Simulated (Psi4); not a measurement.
# One shape, several levels: BiH2Cl (SMILES [H][Bi]([H])[Cl])

Aim: a comparison of 4 runs (HF/def2-SVP, HF/def2-TZVP, PBE0-DH/def2-TZVPP, CCSD/def2-SVP) of BiH2Cl. 

The calculation is run with Psi4 1.11.

2 further runs of the same task are left out: 1 that didn't finish, 1 set aside as unsound or not needed.

### 1 The structure to begin with

BiH2Cl: 4 atoms, total charge 0, spin state singlet. SMILES: `[H][Bi]([H])[Cl]`. The shape comes from GFN2-xTB, which is rough for such elements, and wasn't checked as a minimum.

Bond lengths: Bi1–Cl4 2.502 Å, Bi1–H2 1.771 Å, Bi1–H3 1.770 Å. Angles: H2–Bi1–Cl4 91.9°, H3–Bi1–Cl4 92.0°, H2–Bi1–H3 87.7°.

### 2 A single-point energy at HF/def2-SVP (core potential) (run 1)

job.json

```json
{
 "schema_name": "qcschema_input",
 "schema_version": 1,
 "molecule": {
  "schema_name": "qcschema_molecule",
  "schema_version": 2,
  "symbols": ["Bi", "H", "H", "Cl"],
  "geometry": [0.13942399, 0.26614903, 1.62095038, 2.86123433, 0.25592561, -0.32603445, -1.1129353, 2.64331111, -0.37129339, -1.88772301, -3.16538575, -0.92362254],
  "molecular_charge": 0,
  "molecular_multiplicity": 1,
  "fix_symmetry": "c1",
  "fix_com": true,
  "fix_orientation": true
 },
 "driver": "energy",
 "model": {
  "method": "scf",
  "basis": "def2-SVP"
 },
 "keywords": {
  "puream": true,
  "e_convergence": 1e-09,
  "d_convergence": 1e-08,
  "scf_type": "pk",
  "scf_properties": ["MAYER_INDICES", "QUADRUPOLE", "WIBERG_LOWDIN_INDICES"]
 }
}
```

Launch:

```
$ psi4 --qcschema job.json -n 1 --memory 1600MB
```

stdout:

```text
[...]
    !!!  WARNING: ECP capability is in beta. Please check occupations closely.  !!!
[...]
  Running in c1 symmetry.
[...]
  Nuclear repulsion =  102.430698228246726
[...]
  Multiplicity = 1
[...]
  Nalpha       = 21
  Nbeta        = 21
[...]
    Number of basis functions: 54
[...]
   @RHF iter   1:  -674.03958796307086   -2.36643e+00   4.13636e-03 DIIS/ADIIS
[...]
   @RHF iter  11:  -674.07472858521953   -2.68301e-11   9.95468e-09 DIIS
[...]
  @RHF Final Energy:  -674.07472858521953
   => Energetics <=
    Nuclear Repulsion Energy =            102.4306982282467260
    One-Electron Energy =               -1213.7391507206648384
    Two-Electron Energy =                 437.2337239071985664
    Total Energy =                       -674.0747285852196455
[...]
 Multipole Moments:
 ------------------------------------------------------------------------------------
     Multipole            Electronic (a.u.)      Nuclear  (a.u.)        Total (a.u.)
 ------------------------------------------------------------------------------------
 L = 1.  Multiply by 2.5417464519 to convert [e a0] to [Debye]
 Dipole X            :         27.7450266          -27.1362404            0.6087862
 Dipole Y            :         45.8301233          -44.7908933            1.0392299
 Dipole Z            :        -19.7579257           20.8829477            1.1250221
 Magnitude           :                                                    1.6481184
 L = 2.  Multiply by 1.3450342976 to convert [e a0^2] to [Debye ang]
 Quadrupole XX       :       -103.4996697           70.4518538          -33.0478160
 Quadrupole XY       :       -101.7312823          100.2252185           -1.5060637
[...]
```

The result, in JSON:

```text
{
 "driver": "energy",
 "model": {
  "method": "scf",
  "basis": "def2-SVP"
 },
 "success": true,
 "return_result": -674.0747285852195,
 "properties": {
  "calcinfo_nbasis": 54,
  "calcinfo_nmo": 54,
  "calcinfo_nalpha": 21,
  "calcinfo_nbeta": 21,
  "calcinfo_natom": 4,
  "nuclear_repulsion_energy": 102.43069822824673,
  "return_energy": -674.0747285852195,
  "scf_one_electron_energy": -1213.7391507206648,
  "scf_two_electron_energy": 437.23372390719857,
  "scf_dipole_moment": [0.6087862470811665, 1.0392299442845427, 1.1250220679973353],
  "scf_total_energy": -674.0747285852195,
  "scf_iterations": 11
 }
}
```

Wall time 2.2 s (1 thread of Intel Xeon Platinum 8488C (Sapphire Rapids), shared host); peak memory 0.21 GiB.

### 3 Energy and gradient at HF/def2-TZVP (core potential) (run 2)

job.json, as its differences from that of step 2:

```diff
@@ -14,6 +14,6 @@
  },
- "driver": "energy",
+ "driver": "gradient",
  "model": {
-  "method": "scf",
-  "basis": "def2-SVP"
+  "method": "hf",
+  "basis": "def2-TZVP"
  },
@@ -23,4 +23,3 @@
   "d_convergence": 1e-08,
-  "scf_type": "pk",
-  "scf_properties": ["MAYER_INDICES", "QUADRUPOLE", "WIBERG_LOWDIN_INDICES"]
+  "scf_type": "pk"
  }
```

Launch:

```
$ psi4 --qcschema job.json -n 1 --memory 1600MB
```

stdout:

```text
[...]
  Running in c1 symmetry.
[...]
  Nuclear repulsion =  102.430698228246726
[...]
  Multiplicity = 1
[...]
  Nalpha       = 21
  Nbeta        = 21
[...]
    Number of basis functions: 99
[...]
   @RHF iter   1:  -674.15755795646874   -2.07628e+00   4.57739e-03 DIIS/ADIIS
[...]
   @RHF iter  13:  -674.24603811598865   -4.77485e-12   3.18659e-09 DIIS
[...]
  @RHF Final Energy:  -674.24603811598865
   => Energetics <=
    Nuclear Repulsion Energy =            102.4306982282467260
    One-Electron Energy =               -1213.8863083742462550
    Two-Electron Energy =                 437.2095720300109747
    Total Energy =                       -674.2460381159885401
[...]
 Multipole Moments:
 ------------------------------------------------------------------------------------
     Multipole            Electronic (a.u.)      Nuclear  (a.u.)        Total (a.u.)
 ------------------------------------------------------------------------------------
 L = 1.  Multiply by 2.5417464519 to convert [e a0] to [Debye]
 Dipole X            :         27.7396745          -27.1362404            0.6034341
 Dipole Y            :         45.8208665          -44.7908933            1.0299732
 Dipole Z            :        -19.7722508           20.8829477            1.1106969
 Magnitude           :                                                    1.6305291
[...]
  -Total Gradient:
     Atom            X                  Y                   Z
    ------   -----------------  -----------------  -----------------
       1        0.003810907098     0.006971572225     0.010752066780
       2       -0.002889359259     0.001016193625    -0.002295152255
       3        0.002417734928    -0.002223198025    -0.002052897227
       4       -0.003339282771    -0.005764567813    -0.006404017298
[...]
```

The result, in JSON:

```text
{
 "driver": "gradient",
 "model": {
  "method": "hf",
  "basis": "def2-TZVP"
 },
 "success": true,
 "return_result": [0.003810907098112882, 0.006971572224628089, 0.010752066780323699, -0.002889359259242913, 0.0010161936249976351, -0.0022951522554810755, 0.002417734928397218, -0.0022231980247474498, -0.0020528972273262114, -0.0033392827714436163, -0.0057645678125788635, -0.0064040172976398],
 "properties": {
  "calcinfo_nbasis": 99,
  "calcinfo_nmo": 99,
  "calcinfo_nalpha": 21,
  "calcinfo_nbeta": 21,
  "calcinfo_natom": 4,
  "nuclear_repulsion_energy": 102.43069822824673,
  "return_energy": -674.2460381159887,
  "return_gradient": [0.003810907098112882, 0.006971572224628089, 0.010752066780323699, -0.002889359259242913, 0.0010161936249976351, -0.0022951522554810755, 0.002417734928397218, -0.0022231980247474498, -0.0020528972273262114, -0.0033392827714436163, -0.0057645678125788635, -0.0064040172976398],
  "scf_one_electron_energy": -1213.8863083742463,
  "scf_two_electron_energy": 437.209572030011,
  "scf_dipole_moment": [0.6034341278547188, 1.0299731565082553, 1.1106969424948971],
  "scf_total_energy": -674.2460381159887,
  "scf_total_gradient": [0.003810907098112882, 0.006971572224628089, 0.010752066780323699, -0.002889359259242913, 0.0010161936249976351, -0.0022951522554810755, 0.002417734928397218, -0.0022231980247474498, -0.0020528972273262114, -0.0033392827714436163, -0.0057645678125788635, -0.0064040172976398],
  "scf_iterations": 13
 }
}
```

It took 10 s on 1 thread of Intel Xeon Platinum 8488C (Sapphire Rapids), shared host; peak memory 0.39 GiB.

Run 3 isn't shown in full; the table further down has it.

### 4 The energy at CCSD/def2-SVP (core potential) (run 4)

run.py

```python
import numpy as np
from ase.calculators.psi4 import Psi4
from ase import Atoms

atoms = Atoms(['Bi', 'H', 'H', 'Cl'], positions=[
    [0.073780, 0.140840, 0.857770],
    [1.514100, 0.135430, -0.172530],
    [-0.588940, 1.398780, -0.196480],
    [-0.998940, -1.675050, -0.488760],
])
calc = Psi4(atoms=atoms, method='ccsd', basis='def2-SVP', memory='1600MB', num_threads=1, charge=0, multiplicity=1, label='biclh2')
calc.psi4.set_options({'puream': True, 'e_convergence': 1e-09, 'd_convergence': 1e-08, 'scf_type': 'pk', 'num_frozen_docc': 9})
atoms.calc = calc

print(f'energy: {atoms.get_potential_energy():.6f} eV')
```

Launch:

```
$ python run.py
```

biclh2.dat:

```text
[...]
    !!!  WARNING: ECP capability is in beta. Please check occupations closely.  !!!
[...]
  Running in c1 symmetry.
[...]
  Nuclear repulsion =  102.430698248271369
[...]
  Multiplicity = 1
[...]
  Nalpha       = 21
  Nbeta        = 21
[...]
    Number of basis functions: 54
[...]
   @RHF iter   1:  -674.03928103526505   -2.36593e+00   4.15669e-03 ADIIS/DIIS
[...]
   @RHF iter  11:  -674.07472858522783   -2.67164e-11   9.95348e-09 DIIS
[...]
  @RHF Final Energy:  -674.07472858522783
   => Energetics <=
    Nuclear Repulsion Energy =            102.4306982482713693
    One-Electron Energy =               -1213.7391507500117314
    Two-Electron Energy =                 437.2337239165123606
    Total Energy =                       -674.0747285852278310
[...]
 Multipole Moments:
 ------------------------------------------------------------------------------------
     Multipole            Electronic (a.u.)      Nuclear  (a.u.)        Total (a.u.)
 ------------------------------------------------------------------------------------
 L = 1.  Multiply by 2.5417464519 to convert [e a0] to [Debye]
 Dipole X            :         21.7493291          -21.1405428            0.6087863
 Dipole Y            :         36.9255264          -35.8862965            1.0392299
 Dipole Z            :         32.4500687          -31.3250466            1.1250221
 Magnitude           :                                                    1.6481184
[...]
      * MP2 total energy                      = -674.328600713877336
[...]
      * CCSD total energy                     = -674.359974370284363
```

The script printed:

```text
energy: -18350.269582 eV
```

Run time: 7.8 s. Hardware: 1 thread of Intel Xeon Platinum 8488C (Sapphire Rapids), shared host; peak memory 0.24 GiB.

### 5 The series

| run | level | task | integrals | energy (Eh) | HOMO energy (eV) | LUMO energy (eV) | HOMO–LUMO gap (eV) | wall time |
| --- | --- | --- | --- | --- | --- | --- | --- | --- |
| 1 | HF/def2-SVP (core potential) | energy | pk | -674.074729 | -10.30 | 1.21 | 11.51 | 2.2 s |
| 2 | HF/def2-TZVP (core potential) | gradient | pk | -674.246038 | -10.45 | 0.90 | 11.35 | 10 s |
| 3 | PBE0-DH/def2-TZVPP (density fitting, core potential, density fitting for correlation) | energy | dfdirj+link | -675.809129 | -8.94 | -1.18 | 7.76 | 13 s |
| 4 | CCSD/def2-SVP (core potential) | energy | pk | -674.359974 | -10.30 | 1.21 | 11.51 | 7.8 s |

### 6 What came out

| quantity | value |
| --- | --- |
| run 4: total energy | -674.35997 Eh |
| run 4: HOMO energy (Hartree–Fock orbitals) | -10.30 eV |
| run 4: LUMO energy (Hartree–Fock orbitals) | 1.21 eV |
| run 4: HOMO–LUMO gap (Hartree–Fock orbitals) | 11.51 eV |
| run 4: correlation energy (9 core orbitals frozen) | -285.2 mEh |
| run 4: T1 diagnostic | 0.011 |

**Reading.** Over runs 1, 2, 3 the HOMO–LUMO gap runs from 7.76 eV (PBE0-DH/def2-TZVPP) to 11.51 eV (HF/def2-SVP). The two ends differ in method and basis. A double hybrid's value is that of its SCF part. All runs together took 33 s, the longest 13 s.
